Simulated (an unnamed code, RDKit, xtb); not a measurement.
# C3H6F2O2Si: ranking a sample of isomers, part 2 of 2

A sample of isomers of C3H6F2O2Si is drawn. Aim: find which of them has the lowest free energy at 298.15 K, then its properties. The sample is small against all isomers, and the most stable one of this formula need not be in it.

xtb, the unnamed code and PySCF; isolated molecules. The steps go on from the part before.

### Step 10. c162a at MP2/def2-TZVPP

Contents of input.yaml:

```yaml
crystal:
  periodic: [false, false, false]
  atoms:
    - {symbol: C, position_ang: [1.960442, -1.061096, 0.048039]}
    - {symbol: C, position_ang: [0.877591, -0.283181, 0.812970]}
    - {symbol: C, position_ang: [0.114697, 0.657121, -0.086151]}
    - {symbol: F, position_ang: [2.195573, -0.376109, 3.308682]}
    - {symbol: F, position_ang: [0.589934, 1.641240, 2.923955]}
    - {symbol: O, position_ang: [0.580655, 1.226907, -1.042972]}
    - {symbol: O, position_ang: [-1.158032, 0.825265, 0.318535]}
    - {symbol: Si, position_ang: [1.681058, 0.690243, 2.204819]}
    - {symbol: H, position_ang: [1.509556, -1.719419, -0.709803]}
    - {symbol: H, position_ang: [2.556143, -1.685400, 0.730825]}
    - {symbol: H, position_ang: [2.633353, -0.367179, -0.476265]}
    - {symbol: H, position_ang: [0.158000, -0.959512, 1.303021]}
    - {symbol: H, position_ang: [-1.559729, 1.482022, -0.276428]}
    - {symbol: H, position_ang: [2.828391, 1.515956, 1.779789]}
basis:
  gaussian: {orbitals: def2-TZVPP}
correlation: {method: mp2, frozen_orbitals: {C: 1, O: 1, H: 0, F: 1, Si: 5}}
```

Command:

```
$ dft run input.yaml --threads 4 --pin off --max-ram 7830MiB --events-out events.jsonl --progress --plain --runs-dir runs
```

Log:

```text
Warning: RAYON_NUM_THREADS=4 ignored (pool sized by the plan → 4); use --threads N
Functional definition: HF
  name "HF"
  exchange = exact_x
  correlation = 0
2111 factors; integrals over basis functions are off by at most 7.2e-4 eV
mean field evaluation 1: about -20538.2119 eV, gradient 5.8e1 eV
mean field evaluation 2: about -20538.5797 eV, gradient 5.8e1 eV
mean field evaluation 4: about -20544.9985 eV, gradient 5.5e0 eV
mean field evaluation 8: about -20545.1185 eV, gradient 6.7e-1 eV
mean field evaluation 16: about -20545.1207 eV, gradient 5.5e-6 eV
mean field -20545.12072852 eV, -755.0192607903 hartree, gradient 5.5e-6 eV, S^2 0.000000; 0 other end points of the search recorded, 0 dependent functions left out
12 core orbitals not correlated: weight in the atoms' cores, before any rotation towards them, 1.000 or more for the frozen orbitals, at most 0.000 for the correlated occupied ones
reference -20545.12072852 eV, -755.0192607903 hartree; 24, 24 occupied and 307, 307 virtual orbitals, 2111 factors
second order -43.00528344 eV of doubles, -0.00000000 eV of singles
Total energy: -20588.12601196 eV, -756.5996758066 hartree
```

It took 9.6 s on 4 threads of Arm Neoverse V1, shared host; peak memory 1.2 GiB.

### Step 11. c189a at CCSD(T)/def2-SVP

Contents of input.yaml:

```yaml
crystal:
  periodic: [false, false, false]
  atoms:
    - {symbol: C, position_ang: [-0.674505, 0.688359, -1.296833]}
    - {symbol: C, position_ang: [1.148610, 0.986264, 0.211250]}
    - {symbol: C, position_ang: [0.693078, 0.099385, 1.362935]}
    - {symbol: F, position_ang: [-1.402400, -2.128093, -1.094163]}
    - {symbol: F, position_ang: [-2.718760, -0.488709, 0.385353]}
    - {symbol: O, position_ang: [0.062345, 1.587639, -0.465030]}
    - {symbol: O, position_ang: [-0.134398, -0.972079, 0.912575]}
    - {symbol: Si, position_ang: [-1.263360, -0.758085, -0.258894]}
    - {symbol: H, position_ang: [-0.051661, 0.329283, -2.142929]}
    - {symbol: H, position_ang: [-1.507238, 1.262753, -1.730262]}
    - {symbol: H, position_ang: [1.769599, 0.395793, -0.493918]}
    - {symbol: H, position_ang: [1.769415, 1.805482, 0.606905]}
    - {symbol: H, position_ang: [0.140444, 0.708133, 2.100568]}
    - {symbol: H, position_ang: [1.568137, -0.339259, 1.869712]}
basis:
  gaussian: {orbitals: def2-SVP}
correlation: {method: ccsd_t, frozen_orbitals: {C: 1, O: 1, H: 0, F: 1, Si: 5}}
```

Command:

```
$ dft run input.yaml --threads 4 --pin off --max-ram 7830MiB --events-out events.jsonl --progress --plain --runs-dir runs
```

Log, shortened:

```text
Warning: RAYON_NUM_THREADS=4 ignored (pool sized by the plan → 4); use --threads N
Functional definition: HF
  name "HF"
[...]
1428 factors; integrals over basis functions are off by at most 9.9e-4 eV
[...]
mean field -20526.40371411 eV, -754.3314231972 hartree, gradient 2.0e-6 eV, S^2 0.000000; 0 other end points of the search recorded, 0 dependent functions left out
12 core orbitals not correlated: weight in the atoms' cores, before any rotation towards them, 1.000 or more for the frozen orbitals, at most 0.000 for the correlated occupied ones
reference -20526.40371411 eV, -754.3314231972 hartree; 24, 24 occupied and 110, 110 virtual orbitals, 1428 factors
second order -33.45164661 eV of doubles, -0.00000000 eV of singles
cycle   1  -33.83574297 eV  change   -3.8e-1 eV  update   1.3e-1
[...]
cycle   9  -34.78036525 eV  change   -3.4e-5 eV  update   3.0e-5
perturbative correction -0.84569732 eV, -0.0310788033 hartree
Total energy: -20562.02977668 eV, -755.6406568485 hartree
```

Run time: 39 s. Hardware: 4 threads of Arm Neoverse V1, shared host; peak memory 1.4 GiB.

### Step 12. Free energies and the winner

Energies in kcal/mol from c162a; G adds the thermal terms to the CCSD(T)/def2-SVP + MP2/def2-TZVPP - MP2/def2-SVP energy. The columns left of the relaxed level are at the tight-binding geometries.

```tsv
label	SMILES	spin	GFN2-xTB	HF/STO-3G	r2SCAN-D4/def2-SVP	B3LYP-D3(BJ)/def2-SVP	HF/def2-SVP	MP2/def2-SVP	CCSD(T)/def2-SVP + MP2/def2-TZVPP - MP2/def2-SVP	G	share at equilibrium	T1
c162a	C[C@H](C(=O)O)[SiH](F)F	singlet	0.0	0.0	0.0	0.0	0.0	0.0	0.0	0.0	98.5 %	0.014
c189a	F[Si]1(F)COCCO1	singlet	-10.0	-30.9	3.1	3.0	2.5	7.8	-1.6	2.5	1.5 %	0.012
c050c	C[C@]1(O[SiH](F)F)CO1	singlet	-16.3	2.6	17.4	16.2	15.4	15.4	11.0	11.5	< 0.1 %	0.012
```

Lowest found: c162a, `C[C@H](C(=O)O)[SiH](F)F`, a singlet. Bond lengths: C1–C2 1.537 Å, C2–C3 1.508 Å, C3–O6 1.207 Å, C3–O7 1.346 Å, C2–Si8 1.879 Å, F4–Si8 1.619 Å, F5–Si8 1.616 Å, C1–H9 1.100 Å, C1–H10 1.100 Å, C1–H11 1.100 Å, C2–H12 1.102 Å, O7–H13 0.973 Å, Si8–H14 1.476 Å. Some angles: C1–C2–C3 112.0°, C1–C2–Si8 109.2°, C3–C2–Si8 109.6°, C2–C3–O6 124.9°, C2–C3–O7 112.1°, O6–C3–O7 123.0°, C2–Si8–F4 107.4°, C2–Si8–F5 110.2°, F4–Si8–F5 107.4°, C1–C2–H12 111.7°.

```xyz
14

C     1.9604   -1.0611    0.0480
C     0.8776   -0.2832    0.8130
C     0.1147    0.6571   -0.0862
F     2.1956   -0.3761    3.3087
F     0.5899    1.6412    2.9240
O     0.5807    1.2269   -1.0430
O    -1.1580    0.8253    0.3185
Si    1.6811    0.6902    2.2048
H     1.5096   -1.7194   -0.7098
H     2.5561   -1.6854    0.7308
H     2.6334   -0.3672   -0.4763
H     0.1580   -0.9595    1.3030
H    -1.5597    1.4820   -0.2764
H     2.8284    1.5160    1.7798
```

### Step 13. Summary of results

This closing draws on all 2 parts.

| quantity | value |
| --- | --- |
| lowest structure found | C[C@H](C(=O)O)[SiH](F)F, singlet |
| next finalist | F[Si]1(F)COCCO1, singlet, 2.5 kcal/mol higher in G |
| share at equilibrium, among the finalists | 98.5 % |
| funnel | 28 starts, 26 minima at GFN2-xTB, 7 screening runs, 3 relaxed, 3 ranked |

What this shows: `C[C@H](C(=O)O)[SiH](F)F` comes out lowest. The margin, 2.5 kcal/mol, is modest. The thermal terms turn the order: in electronic energy alone `F[Si]1(F)COCCO1` is lowest. They come from GFN2-xTB, so the order rests on a rough term. r2SCAN-D4/def2-SVP, B3LYP-D3(BJ)/def2-SVP, HF/def2-SVP and MP2/def2-SVP already put its bonding pattern lowest among the structures in one piece; GFN2-xTB favours the singlet C[C@]1(O[SiH](F)F)CO1 (c050a, not a finalist); HF/STO-3G favours the singlet F[Si]1(F)COCCO1. 4 minima inside the window were never screened. Lowest found is not proven lowest: the search is finite, and each finalist counts with one conformer. Only 11 drawn patterns were tried, so whole families of isomers are missing, and the result ranks this sample alone.
